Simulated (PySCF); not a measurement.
**UCCSD(T)/cc-pVDZ run of CH5GeO (SMILES [CH3][GeH][OH])**

Aim: the vertical doublet–quartet gap of CH5GeO at UCCSD(T)/cc-pVDZ, from 2 runs. 

The results are computed with PySCF 2.14.0.

2 further runs of the same task are left out: 2 set aside as unsound or not needed.

### 1 Starting point

CH5GeO has 8 atoms, charge 0, and is taken as a doublet. SMILES: `[CH3][GeH][OH]`. Geometry: relaxed at PBE0-D4/def2-TZVP. This is one conformer, not always the lowest.

Bond lengths: C1–Ge2 1.954 Å, Ge2–O3 1.792 Å, C1–H4 1.090 Å, C1–H5 1.092 Å, C1–H6 1.090 Å, Ge2–H7 1.564 Å, O3–H8 0.960 Å. Angles: C1–Ge2–O3 103.5°, C1–Ge2–H7 112.3°, O3–Ge2–H7 107.9°, Ge2–C1–H4 110.3°, Ge2–C1–H5 108.7°, Ge2–C1–H6 109.9°, Ge2–O3–H8 112.7°, H4–C1–H5 109.5°, H4–C1–H6 109.3°, H5–C1–H6 109.1°.

### 2 The energy at UCCSD(T)/cc-pVDZ

File run.py:

```python
# [CH3][GeH][OH]
from pyscf import gto, cc

mol = gto.Mole()
mol.atom = '''
C     -0.669700     0.837400    -0.542800
Ge     0.882200    -0.278900    -0.139000
O      0.160100    -1.768900     0.546400
H     -0.349800     1.807700    -0.923500
H     -1.247600     0.978300     0.373300
H     -1.296000     0.347300    -1.287700
H      1.802100     0.357700     0.954000
H      0.810900    -2.337900     0.963600
'''
mol.basis = 'cc-pvdz'
mol.verbose = 3
mol.max_memory = 1860
mol.charge = 0
mol.spin = 1
mol.build()

mf = mol.UHF()
mf.conv_tol = 1e-10
mf.kernel()
if not mf.converged:
    mf = mf.newton().run(mf.mo_coeff, mf.mo_occ)

mycc = cc.CCSD(mf, frozen=11)
mycc.kernel()
e_t = mycc.ccsd_t()
energy = mycc.e_tot + e_t
print('E = %.10f Eh' % energy)
```

Run with:

```console
$ OMP_NUM_THREADS=1 python run.py
```

Standard output:

```text
converged SCF energy = -2190.97020967028  <S^2> = 0.75436097  2S+1 = 2.0043562
E(UCCSD) = -2191.442736172895  E_corr = -0.4725265026155009
UCCSD(T) correction = -0.0123487547486172
E = -2191.4550849276 Eh
```

It took 2.5 min on 1 thread of Arm Neoverse V1, shared host; peak memory 1 GiB.

### 3 The quartet

File input.py:

```python
from pyscf import gto, scf, cc

mol = gto.Mole()
mol.atom = [
    ('C', (-0.669700, 0.837400, -0.542800)),
    ('Ge', (0.882200, -0.278900, -0.139000)),
    ('O', (0.160100, -1.768900, 0.546400)),
    ('H', (-0.349800, 1.807700, -0.923500)),
    ('H', (-1.247600, 0.978300, 0.373300)),
    ('H', (-1.296000, 0.347300, -1.287700)),
    ('H', (1.802100, 0.357700, 0.954000)),
    ('H', (0.810900, -2.337900, 0.963600)),
]
mol.max_memory = 1860
mol.verbose = 4
mol.basis = 'cc-pvdz'
mol.charge = 0
mol.spin = 3
mol.build()

calc0 = scf.UHF(mol)
calc0.conv_tol = 1e-10
calc0.kernel()
if not calc0.converged:
    calc0 = calc0.newton().run(calc0.mo_coeff, calc0.mo_occ)

mycc = cc.CCSD(calc0, frozen=11)
mycc.kernel()
e_t = mycc.ccsd_t()
e_final = mycc.e_tot + e_t
print('E = %.10f Eh' % e_final)
```

Run with:

```console
$ OMP_NUM_THREADS=1 python input.py
```

Standard output:

```text
PySCF version 2.14.0

[... 43 lines left out ...]
WARN: HOMO 0.071454903106297 >= LUMO -0.334383837821832
[... 5 lines left out ...]
WARN: HOMO -0.0735192787848931 >= LUMO -0.194753187858137
[... 5 lines left out ...]
WARN: HOMO -0.0988517581196611 >= LUMO -0.161640606378732
[... 5 lines left out ...]
WARN: HOMO -0.102427112411832 >= LUMO -0.122850022622543
[... 5 lines left out ...]
WARN: HOMO -0.106929294750943 >= LUMO -0.123299749191409
[... 5 lines left out ...]
WARN: HOMO -0.110069566288997 >= LUMO -0.118692405283601
[... 5 lines left out ...]
WARN: HOMO -0.112989812247884 >= LUMO -0.115270595362322
[... 86 lines left out ...]
converged SCF energy = -2190.68199025165  <S^2> = 3.7812146  2S+1 = 4.015577
[... 12 lines left out ...]
Init t2, MP2 energy = -0.428767183131246
[... 35 lines left out ...]
UCCSD converged
[... 2 lines left out ...]
E = -2191.1799652031 Eh
```

It took 3.9 min on 1 thread of Arm Neoverse V1, shared host; peak memory 1 GiB.

### 4 What came out

Level: UCCSD(T)/cc-pVDZ, 11 core orbitals frozen.

```
                                                           quantity           value
                                              doublet: total energy  -2191.45508 Eh
                      doublet: dipole moment (Hartree–Fock density)          1.28 D
doublet: HOMO energy (Hartree–Fock orbitals) (highest over α and β)        -8.60 eV
 doublet: LUMO energy (Hartree–Fock orbitals) (lowest over α and β)         1.52 eV
              doublet: correlation energy (11 core orbitals frozen)      -484.9 mEh
                                            doublet: (T) correction      -12.35 mEh
                         doublet: ⟨S²⟩ of the reference determinant           0.754
                                             doublet: T1 diagnostic           0.012
                                              quartet: total energy  -2191.17997 Eh
                      quartet: dipole moment (Hartree–Fock density)          3.10 D
quartet: HOMO energy (Hartree–Fock orbitals) (highest over α and β)        -3.05 eV
 quartet: LUMO energy (Hartree–Fock orbitals) (lowest over α and β)        -2.95 eV
              quartet: correlation energy (11 core orbitals frozen)      -498.0 mEh
                                            quartet: (T) correction      -22.32 mEh
                         quartet: ⟨S²⟩ of the reference determinant           3.781
                                             quartet: T1 diagnostic           0.104
                   vertical energy of the quartet above the doublet        7.486 eV
```

In words: At this shape the quartet lies 7.49 eV (173 kcal/mol) above the doublet. Mulliken charges (doublet) of the mean-field density run from -0.57 on O3 to +0.65 on Ge2. The triples (doublet) make up 2.5 % of the correlation energy. The T1 diagnostic (quartet) of 0.104 is above the customary mark for such species, so a single reference may not serve. Mulliken charges (quartet) of the mean-field density run from -0.54 on O3 to +0.20 on H8. The triples (quartet) make up 4.5 % of the correlation energy.
